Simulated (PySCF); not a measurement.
# C6H11F: a tour of settings, part 2 of 3

PySCF 2.14.0. Atoms count from 0.

### 4 Indirect couplings: PBE0/IGLO-II in chloroform

The job: settings as JSON, then the geometry in Å.

```
{"job": {"kind": "j", "xc": "PBE0", "basis": "IGLO-II", "solvent": "chloroform"}, "charge": 0, "multiplicity": 1}
C      2.096105    -0.467380    -0.070386
C      0.622458    -0.429429     0.304481
C     -0.324105    -0.823065    -0.830765
C     -1.683384    -0.344212    -0.326900
C     -1.381058     0.986422     0.378255
C      0.120168     0.967597     0.701643
F      0.758975     1.939272    -0.050395
H      2.713208    -0.167294     0.773582
H      2.292097     0.209336    -0.898096
H      2.378386    -1.474098    -0.368738
H      0.445217    -1.091838     1.158279
H     -0.303066    -1.891504    -1.038719
H     -0.044558    -0.284907    -1.737692
H     -2.408214    -0.224881    -1.130136
H     -2.083582    -1.064343     0.388866
H     -1.573437     1.830185    -0.284284
H     -1.982165     1.116319     1.276723
H      0.348196     1.220138     1.742626
```

With the program's defaults for keys left out, this is: PBE0/IGLO-II indirect spin-spin coupling, non-relativistic, IEF-PCM chloroform.

Standard output:

```text
coarse grid: 14424 points
cycle   1  E = -334.7600980286  dE =  7.412e-01  |g| = 5.708e-01  |ddm| = 3.053e+00
cycle   2  E = -334.7326274422  dE =  2.747e-02  |g| = 7.322e-01  |ddm| = 9.320e-01
cycle   3  E = -334.8243155826  dE = -9.169e-02  |g| = 6.501e-02  |ddm| = 5.371e-01
cycle   4  E = -334.8247984738  dE = -4.829e-04  |g| = 3.786e-02  |ddm| = 6.106e-02
cycle   5  E = -334.8250793749  dE = -2.809e-04  |g| = 4.786e-03  |ddm| = 2.884e-02
cycle   6  E = -334.8250834041  dE = -4.029e-06  |g| = 1.621e-03  |ddm| = 4.901e-03
final grid: 137944 points
cycle   7  E = -334.8202546637  dE = -9.912e-05  |g| = 9.341e-03  |ddm| = 4.264e-02
cycle   8  E = -334.8202436967  dE =  1.097e-05  |g| = 1.181e-02  |ddm| = 1.585e-02
cycle   9  E = -334.8202759635  dE = -3.227e-05  |g| = 1.101e-03  |ddm| = 8.773e-03
cycle  10  E = -334.8202761191  dE = -1.556e-07  |g| = 4.179e-04  |ddm| = 1.005e-03
cycle  11  E = -334.8202761445  dE = -2.541e-08  |g| = 6.261e-05  |ddm| = 2.950e-04
cycle  12  E = -334.8202761451  dE = -6.529e-10  |g| = 2.276e-05  |ddm| = 6.259e-05
converged SCF energy = -334.8202761451

Indirect spin-spin couplings (Hz)
  i      j    bonds     total        FC       PSO       DSO        SD
  0 C    1 C    1     33.752    33.979    -0.469     0.242         -
  0 C    2 C    2      0.643     0.827    -0.206     0.022         -
  0 C    3 C    3      5.193     5.238     0.019    -0.064         -
  0 C    4 C    3      1.947     1.959     0.053    -0.065         -
  0 C    5 C    2     -1.642    -1.546    -0.134     0.038         -
  0 C    6 F    3     11.255    12.204    -1.170     0.119     0.103
  0 C    7 H    1    114.895   113.209     0.935     0.752         -
  0 C    8 H    1    119.694   118.120     0.762     0.812         -
  0 C    9 H    1    117.186   115.513     0.941     0.731         -
  0 C   10 H    2     -4.205    -4.182     0.064    -0.088         -
  0 C   11 H    3      0.307     0.325     0.033    -0.051         -
  0 C   12 H    3      4.047     4.028    -0.103     0.122         -
  0 C   13 H    4      0.496     0.519     0.290    -0.314         -
  0 C   14 H    4     -0.355    -0.323     0.231    -0.263         -
  0 C   15 H    4      0.844     0.880     0.249    -0.286         -
  0 C   16 H    4     -0.286    -0.251     0.296    -0.331         -
  0 C   17 H    3      0.255     0.257     0.091    -0.094         -
  1 C    2 C    1     31.055    31.445    -0.666     0.276         -
  1 C    3 C    2      2.270     2.435    -0.228     0.063         -
  1 C    4 C    2      4.061     4.222    -0.215     0.054         -
  1 C    5 C    1     35.140    35.938    -1.127     0.329         -
  1 C    6 F    2     20.362    17.510     1.024     0.094     1.735
  1 C    7 H    2     -4.465    -4.470     0.020    -0.014         -
  1 C    8 H    2     -5.618    -5.689     0.049     0.023         -
  1 C    9 H    2     -4.091    -4.118     0.043    -0.017         -
  1 C   10 H    1    121.179   119.608     0.328     1.242         -
  1 C   11 H    2     -2.708    -2.675    -0.016    -0.017         -
  1 C   12 H    2     -4.531    -4.506    -0.094     0.069         -
  1 C   13 H    3      8.295     8.328     0.357    -0.390         -
  1 C   14 H    3      0.831     0.860    -0.088     0.060         -
  1 C   15 H    3      0.663     0.733     0.218    -0.287         -
  1 C   16 H    3      2.462     2.523     0.155    -0.215         -
  1 C   17 H    2      0.856     0.996    -0.172     0.032         -
  2 C    3 C    1     30.245    30.409    -0.400     0.236         -
  2 C    4 C    2      1.239     1.397    -0.203     0.045         -
  2 C    5 C    2      2.671     2.842    -0.250     0.079         -
  2 C    6 F    3     -1.521    -1.238    -0.138    -0.023    -0.122
  2 C    7 H    3      9.675     9.725     0.336    -0.387         -
  2 C    8 H    3      2.727     2.740    -0.108     0.096         -
  2 C    9 H    3      1.688     1.689    -0.080     0.078         -
  2 C   10 H    2     -3.786    -3.710    -0.084     0.009         -
  2 C   11 H    1    123.362   121.831     0.557     0.974         -
  2 C   12 H    1    119.804   118.241     0.502     1.061         -
  2 C   13 H    2     -2.946    -2.930     0.096    -0.112         -
  2 C   14 H    2     -4.286    -4.242     0.015    -0.058         -
  2 C   15 H    3      0.083     0.125     0.081    -0.123         -
  2 C   16 H    3      5.622     5.660     0.351    -0.389         -
  2 C   17 H    3      5.864     5.917     0.362    -0.415         -
  3 C    4 C    1     30.445    30.277    -0.068     0.236         -
  3 C    5 C    2      1.641     1.768    -0.189     0.062         -
  3 C    6 F    3      0.675     1.219    -0.191    -0.176    -0.178
  3 C    7 H    4      0.521     0.545     0.291    -0.315         -
  3 C    8 H    4     -0.305    -0.278     0.182    -0.210         -
  3 C    9 H    4     -0.328    -0.310     0.221    -0.240         -
  3 C   10 H    3      1.351     1.378    -0.106     0.079         -
  3 C   11 H    2     -2.443    -2.411     0.094    -0.126         -
  3 C   12 H    2     -4.222    -4.174     0.002    -0.050         -
  3 C   13 H    1    122.586   121.068     0.609     0.909         -
  3 C   14 H    1    119.949   118.369     0.632     0.948         -
  3 C   15 H    2     -4.261    -4.253     0.053    -0.061         -
  3 C   16 H    2     -3.159    -3.164     0.113    -0.108         -
  3 C   17 H    3      4.466     4.515     0.272    -0.321         -
  4 C    5 C    1     35.758    36.407    -0.946     0.297         -
  4 C    6 F    2     23.774    23.008    -0.333     0.043     1.056
  4 C    7 H    4     -0.287    -0.266     0.257    -0.278         -
  4 C    8 H    4     -0.289    -0.238     0.152    -0.203         -
  4 C   10 H    3     -0.265    -0.231    -0.001    -0.034         -
  4 C   11 H    3      8.303     8.350     0.375    -0.422         -
  4 C   12 H    3      0.592     0.652    -0.067     0.006         -
  4 C   13 H    2     -2.538    -2.549     0.110    -0.100         -
  4 C   14 H    2     -4.528    -4.501     0.031    -0.058         -
  4 C   15 H    1    121.214   119.694     0.483     1.036         -
  4 C   16 H    1    121.399   119.833     0.607     0.959         -
  4 C   17 H    2      1.603     1.772    -0.107    -0.061         -
  5 C    6 F    1   -243.013  -288.095    24.542     0.968    19.572
  5 C    7 H    3      1.419     1.464    -0.166     0.121         -
  5 C    8 H    3      2.358     2.377    -0.073     0.054         -
  5 C    9 H    3      7.802     7.813     0.337    -0.349         -
  5 C   10 H    2      0.378     0.421    -0.244     0.201         -
  5 C   11 H    3      8.284     8.360     0.292    -0.368         -
  5 C   12 H    3      1.052     1.162    -0.210     0.100         -
  5 C   13 H    3      6.191     6.272     0.235    -0.317         -
  5 C   14 H    3     -0.025     0.005     0.038    -0.068         -
  5 C   15 H    2     -7.674    -7.727    -0.037     0.090         -
  5 C   16 H    2      0.065     0.233    -0.231     0.062         -
  5 C   17 H    1    144.577   144.065    -0.822     1.334         -
  6 F    8 H    4      2.157     2.436    -1.615     1.415    -0.080
  6 F    9 H    4      5.518     5.677     1.244    -1.267    -0.135
  6 F   10 H    3     25.923    27.206     0.696    -1.764    -0.215
  6 F   11 H    4     -0.298    -0.119     1.397    -1.416    -0.160
  6 F   13 H    4     -0.516    -0.416     0.979    -0.891    -0.188
  6 F   14 H    4      2.611     2.839     1.300    -1.486    -0.043
  6 F   15 H    3     41.131    41.673    -0.480     0.908    -0.970
  6 F   16 H    3     23.252    23.599     1.373    -1.397    -0.323
  6 F   17 H    2     59.130    55.847     7.561    -0.604    -3.675
  7 H    8 H    2    -13.513   -13.519     2.223    -2.218         -
  7 H    9 H    2    -13.748   -13.726     2.455    -2.476         -
  7 H   10 H    3      3.178     3.265     0.026    -0.113         -
  7 H   11 H    4     -0.639    -0.527     1.335    -1.448         -
  7 H   12 H    4     -0.295    -0.190     1.338    -1.443         -
  7 H   13 H    5      0.188     0.288     1.292    -1.392         -
  7 H   14 H    5     -0.166    -0.078     0.935    -1.023         -
  7 H   17 H    4     -0.187    -0.196    -0.753     0.762         -
  8 H    9 H    2    -13.140   -13.129     2.313    -2.323         -
  8 H   10 H    3     11.622    11.783     2.443    -2.604         -
  8 H   11 H    4     -0.312    -0.197     0.601    -0.716         -
  8 H   12 H    4     -0.153    -0.281    -1.645     1.773         -
  8 H   13 H    5     -0.178    -0.093     0.767    -0.852         -
  8 H   15 H    5     -0.167    -0.053     0.475    -0.589         -
  8 H   17 H    4     -0.322    -0.150     0.960    -1.132         -
  9 H   10 H    3      3.631     3.730     0.128    -0.228         -
  9 H   11 H    4     -0.183    -0.201    -0.877     0.896         -
  9 H   12 H    4     -0.362    -0.281    -0.004    -0.077         -
  9 H   15 H    5      0.263     0.385     1.183    -1.305         -
  9 H   17 H    4     -0.672    -0.568     1.363    -1.467         -
 10 H   11 H    3      5.359     5.417    -0.196     0.138         -
 10 H   12 H    3     11.257    11.457     2.367    -2.566         -
 10 H   13 H    4     -0.370    -0.238     1.577    -1.709         -
 10 H   14 H    4     -0.193    -0.229    -1.224     1.260         -
 10 H   15 H    4     -0.165     0.001     1.732    -1.898         -
 10 H   17 H    3      4.834     4.810    -0.638     0.663         -
 11 H   12 H    2    -12.597   -12.635     1.962    -1.924         -
 11 H   13 H    3      0.607     0.770     0.813    -0.975         -
 11 H   14 H    3      5.876     5.940    -0.169     0.105         -
 11 H   15 H    4     -0.854    -0.719     1.644    -1.779         -
 11 H   16 H    4      0.591     0.718     1.574    -1.701         -
 11 H   17 H    4      0.371     0.514     1.662    -1.805         -
 12 H   13 H    3      6.023     6.090    -0.215     0.148         -
 12 H   14 H    3     11.541    11.724     2.393    -2.576         -
 12 H   15 H    4     -0.335    -0.289    -0.493     0.447         -
 12 H   16 H    4     -0.646    -0.491     1.716    -1.871         -
 12 H   17 H    4     -0.624    -0.421     1.743    -1.946         -
 13 H   14 H    2    -13.283   -13.284     2.133    -2.133         -
 13 H   15 H    3      8.883     8.896    -0.473     0.459         -
 13 H   16 H    3      1.016     1.196     1.228    -1.408         -
 13 H   17 H    4     -0.645    -0.501     1.770    -1.913         -
 14 H   15 H    3      9.211     9.384     2.173    -2.346         -
 14 H   16 H    3      9.423     9.458    -0.490     0.454         -
 14 H   17 H    4     -0.263    -0.150     0.639    -0.753         -
 15 H   16 H    2    -15.620   -15.652     1.978    -1.946         -
 15 H   17 H    3      1.226     1.416     1.506    -1.696         -
 16 H   17 H    3      6.441     6.448    -0.637     0.630         -
```

It took 36 s on 1 thread of Arm Neoverse V2, shared host; peak memory 1 GiB.

A choice of the couplings up to four bonds, sorted by the number of bonds, with means over like pairs; isotopes 13C, 19F, 1H:

```csv
pair,bonds,J (Hz),Fermi contact (Hz),dihedral (°)
C5–F6,1,-243.0,-288.1,–
C5–H17,1,144.6,144.1,–
C2–H11,1,123.4,121.8,–
C3–H13,1,122.6,121.1,–
C4–H16,1,121.4,119.8,–
C4–H15,1,121.2,119.7,–
C1–H10,1,121.2,119.6,–
C3–H14,1,119.9,118.4,–
C2–H12,1,119.8,118.2,–
F6–H17,2,59.1,55.8,–
C4–F6,2,23.8,23.0,–
C1–F6,2,20.4,17.5,–
H15–H16,2,-15.6,-15.7,–
H7–H8,2,-13.5,-13.5,–
H13–H14,2,-13.3,-13.3,–
H11–H12,2,-12.6,-12.6,–
C5–H15,2,-7.7,-7.7,–
C1–H7,2,-4.7,-4.8,–
F6–H15,3,41.1,41.7,-6
F6–H10,3,25.9,27.2,156
F6–H16,3,23.3,23.6,-125
H12–H14,3,11.5,11.7,164
H10–H12,3,11.3,11.5,-171
C0–F6,3,11.3,12.2,35
H14–H16,3,9.4,9.5,-25
H14–H15,3,9.2,9.4,-145
H13–H15,3,8.9,8.9,-25
F6–H14,4,2.6,2.8,–
F6–H8,4,2.6,2.7,–
```

The spin-dipole term was solved for some atoms only; pairs without it lack that part.

Shifts (OPBE/pcSseg-1, unscaled) and these couplings together give the proton spectrum at 300 MHz below.

¹H NMR δ 5.24 (m, 1H), 2.50 (m, 1H), 1.96 (m, 1H), 1.94 (m, 1H), 1.85 (m, 1H), 1.72 (dt, J = 12.6, 5.6 Hz, 1H), 1.59 (m, 1H), 1.41 (m, 1H), 1.16 (dd, J = 6.1, 2.6 Hz, 3H).

### 5 Nuclear shieldings: PBE0/3-21G

The job, as its differences from that of step 4:

```diff
@@ -1,2 +1,2 @@
-{"job": {"kind": "j", "xc": "PBE0", "basis": "IGLO-II", "solvent": "chloroform"}, "charge": 0, "multiplicity": 1}
+{"job": {"kind": "nmr", "xc": "PBE0", "basis": "3-21G", "pop": false, "scf": {"damp": 0.1}}, "charge": 0, "multiplicity": 1}
 C      2.096105    -0.467380    -0.070386
```

With the program's defaults for keys left out, this is: GIAO PBE0/3-21G NMR shielding, non-relativistic, gas phase.

Standard output:

```text
damping 0.10 in the first 6 cycles
final grid: 137944 points
cycle   1  E = -332.8641956001  dE =  6.277e-01  |g| = 5.173e-01  |ddm| = 3.865e+00
cycle   2  E = -332.8713333940  dE = -7.138e-03  |g| = 5.260e-01  |ddm| = 1.051e+00
cycle   3  E = -332.8726877954  dE = -1.354e-03  |g| = 5.317e-01  |ddm| = 9.256e-01
cycle   4  E = -332.8654712929  dE =  7.217e-03  |g| = 5.746e-01  |ddm| = 9.670e-01
cycle   5  E = -332.8613261852  dE =  4.145e-03  |g| = 6.051e-01  |ddm| = 1.030e+00
cycle   6  E = -332.8049259996  dE =  5.640e-02  |g| = 8.442e-01  |ddm| = 1.338e+00
cycle   7  E = -332.7433534808  dE =  6.157e-02  |g| = 1.064e+00  |ddm| = 1.687e+00
cycle   8  E = -332.9182869504  dE = -1.749e-01  |g| = 3.142e-02  |ddm| = 8.325e-01
cycle   9  E = -332.9184399790  dE = -1.530e-04  |g| = 1.778e-02  |ddm| = 5.505e-02
cycle  10  E = -332.9185196749  dE = -7.970e-05  |g| = 1.950e-03  |ddm| = 2.403e-02
cycle  11  E = -332.9185204527  dE = -7.778e-07  |g| = 4.206e-04  |ddm| = 3.499e-03
cycle  12  E = -332.9185205011  dE = -4.840e-08  |g| = 8.548e-05  |ddm| = 6.873e-04
cycle  13  E = -332.9185205029  dE = -1.802e-09  |g| = 1.558e-05  |ddm| = 1.193e-04
cycle  14  E = -332.9185205030  dE = -7.049e-11  |g| = 4.781e-06  |ddm| = 3.232e-05
converged SCF energy = -332.9185205030

GIAO shielding tensors (ppm)
atom      isotropic    diamagn.    paramagn.     s11        s22        s33       span
  0 C      193.735     243.711     -49.976    184.814    188.010    208.379     23.565
  1 C      169.428     236.293     -66.865    148.840    177.477    181.967     33.127
  2 C      177.266     239.867     -62.601    152.039    183.214    196.546     44.506
  3 C      183.658     241.063     -57.405    159.390    192.338    199.247     39.857
  4 C      175.872     242.063     -66.192    151.800    176.624    199.191     47.390
  5 C      122.684     234.418    -111.734     95.167    119.944    152.941     57.774
  6 F      406.982     466.216     -59.234    363.331    391.654    465.962    102.631
  7 H       31.979      29.584       2.396     26.906     29.147     39.885     12.979
  8 H       31.693      28.562       3.131     27.064     30.566     37.449     10.385
  9 H       32.094      29.791       2.303     26.936     30.166     39.180     12.244
 10 H       31.554      30.219       1.336     27.659     29.927     37.076      9.416
 11 H       31.517      30.996       0.520     26.164     29.819     38.567     12.403
 12 H       31.363      29.119       2.244     26.985     30.189     36.914      9.929
 13 H       31.281      30.752       0.529     26.076     28.348     39.419     13.343
 14 H       31.642      30.132       1.510     26.336     29.402     39.187     12.851
 15 H       31.206      29.556       1.650     26.298     29.447     37.873     11.575
 16 H       31.015      30.417       0.597     26.063     28.951     38.030     11.967
 17 H       28.353      29.233      -0.880     24.944     27.064     33.051      8.107
```

Wall time 6.9 s (1 thread of Arm Neoverse V2, shared host); peak memory 0.57 GiB.

Key values: δ C5 86.8, C1 40.1, C4 33.6, C2 32.2, H17 4.92, H16 2.26 ppm.

(Part 2 of 3 ends here.)
